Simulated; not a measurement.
# TaF: a trial structure relaxed

Aim: relax TaF from this start, tungsten carbide type (P-6m2, No. 187), and see where it ends.

Method: DFT PBE, scalar-relativistic, plane waves, PAW.

3 further runs of the same task are left out: 3 set aside as unsound or not needed.

## (1) The system as given

The structure is hexagonal, space group P-6m2 (No. 187). Conventional cell: a = 3.079 Å, b = 3.079 Å, c = 3.003 Å, α = 90.00°, β = 90.00°, γ = 120.00°. Ta (site symmetry -6m2) is surrounded by 6 F at 2.33 Å. F (site symmetry -6m2) has 6 Ta at 2.33 Å as nearest neighbours.

Coordinates:

```xyz
2
Lattice="3.0787 0.0000 0.0000 -1.5393 2.6662 0.0000 0.0000 0.0000 3.0028" Properties=species:S:1:pos:R:3 pbc="T T T"
Ta    0.0000    0.0000    0.0000
F     1.5393    0.8887    1.5014
```

This is candidate A: tungsten carbide type (P-6m2, No. 187).

## (2) A first look at the start (candidate A)

File input.yaml:

```yaml
crystal:
  lattice:
    - [3.0786830728, 0.0, 0.0]
    - [-1.5393415364, 2.6662177513, 0.0]
    - [0.0, 0.0, 3.0027892091]
  atoms:
    - { symbol: Ta, position: [0.0, 0.0, 0.0] }
    - { symbol: F, position: [0.6666666667, 0.3333333333, 0.5] }
basis:
  ecutwfc: 420
kpoints:
  mp_grid: { grid: [6, 6, 6] }
hamiltonian:
  xc: pbe
scf:
  occupations: { method: gaussian, width: 0.1 }
  lower_state_search: "off"
output:
  forces: true
  stress: true
  eigenvalues: true
```

On the command line:

```bash
$ dft run input.yaml --threads 1 --pin off --max-ram 2560MiB --backend cpu --events-out ev --progress --plain --runs-dir out
```

Output (excerpt; [...] marks lines left out):

```text
Warning: RAYON_NUM_THREADS=1 ignored (pool sized by the plan → 1); use --threads N
[...]
Pseudopotentials: kind: paw
Pseudopotential: Ta, paw, valence charge 13, recommended cutoff 420 eV (normal), Ta.paw
Pseudopotential: F, paw, valence charge 7, recommended cutoff 420 eV (normal), F.paw
Functional definition: PBE
[...]
Crystal: 2 atoms, lattice volume = 24.648 Å³
Basis set: ecut = 420 eV, 491 PW (Γ), exchange–correlation on 48×48×48 points (8 copies of the dense FFT grid, shifted against one another)
Bands: 14, of which v1, the nominal top of the filled ones, is band 10 counted from 1 (9 counted from 0)
Symmetry: 12 space group operations
Space group: P-6m2 (ITA 187), of the structure as read, at distance tolerance 2.9e-5 Å
[...]
SCF converged after 6 iterations
Free energy (F): -10737.563336 eV
[...]
E sigma→0 (E₀):  -10737.557745 eV
Entropy (-TS):   -0.011182 eV (-5.591 meV/atom)
Fermi energy:    18.218928 eV
[...]
--- Forces (eV/Å), atoms counted from 1 ---
  atom   1  Ta     0.00000000     0.00000000     0.00000000
  atom   2  F     -0.00000000     0.00000000     0.00000000
[...]
--- Stress (GPa, compression-positive) ---
       25.436843      -0.000000      -0.000000
        0.000000      25.436843       0.000000
       -0.000000       0.000000      29.383456
  P = ⅓ Tr σ = 26.7524 GPa (267.524 kbar)
--- Band table (eV; the first three rows and the last of 28) ---
  k-point 0: bands = ["-50.7246", "-17.1244", "-16.9731", "-16.9731", "-9.9617", "9.0417", "9.0417", "9.1299", "13.2086", "14.9496", "18.7227", "18.7227", "21.1590", "21.1590"]
[...]
```

Wall time 1.1 s (1 thread of Arm Neoverse V2, shared host); peak memory 0.27 GiB.

The probe gives pressure 26.8 GPa, largest force 0.00 eV/Å, gap on this mesh none (metal). Stress or forces are large, so a loose relaxation on a coarse mesh comes first.

[end of part 1 of 4]
